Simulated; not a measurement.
# TeMoS: the cost of one run

Method: DFT PBE+D3(BJ), scalar-relativistic, plane waves, PAW.

### 1 The system as given

It takes space group P3m1 (No. 156, trigonal). Conventional cell: a = 3.742 Å, b = 3.742 Å, c = 32.000 Å, α = 90.00°, β = 90.00°, γ = 120.00°. Mo (site symmetry 3m) has 3 S at 2.68 Å and 3 Te at 2.68 Å as nearest neighbours. S (site symmetry 3m) has 3 Mo at 2.68 Å as nearest neighbours. Around Te (site symmetry 3m) lie 3 Mo at 2.68 Å.

Structure file:

```
Mo S Te
1.0
     3.74156    0.00000    0.00000
    -1.87078    3.24028    0.00000
     0.00000    0.00000   32.00000
Mo S Te
1 1 1
Direct
  0.00000 0.00000 0.50000
  0.33333 0.66667 0.54959
  0.66667 0.33333 0.45041
```

### 2 Probe: one point at the start

The sheet is isolated along c: the input cuts the Coulomb interaction between periodic copies.

File input.yaml:

```yaml
crystal:
  lattice:
    - [3.74155584, 0.0, 0.0]
    - [-1.87077792, 3.2402824071, 0.0]
    - [0.0, 0.0, 32.0]
  atoms:
    - { symbol: Mo, position: [0.0, 0.0, 0.5], spin: 1.0 }
    - { symbol: S, position: [0.3333333333, 0.6666666667, 0.5495850308] }
    - { symbol: Te, position: [0.6666666667, 0.3333333333, 0.4504149692] }
  periodic: [true, true, false]
basis:
  ecutwfc: 420
kpoints:
  mp_grid: { grid: [6, 6, 1] }
hamiltonian:
  xc: pbe
  dispersion: d3bj
scf:
  occupations: { method: gaussian, width: 0.1 }
  lower_state_search: "off"
output:
  forces: true
  stress: true
  eigenvalues: true
  populations: true
magnetization:
  spin_polarized: true
```

Run with:

```console
$ dft run input.yaml --threads 2 --pin off --max-ram 6144MiB --backend cpu --events-out ev --progress --plain --runs-dir out
```

What time and memory should one allow on 2 threads of an x86-64 CPU, shared host?

About 7.5 s, with a peak of 0.7 GiB.
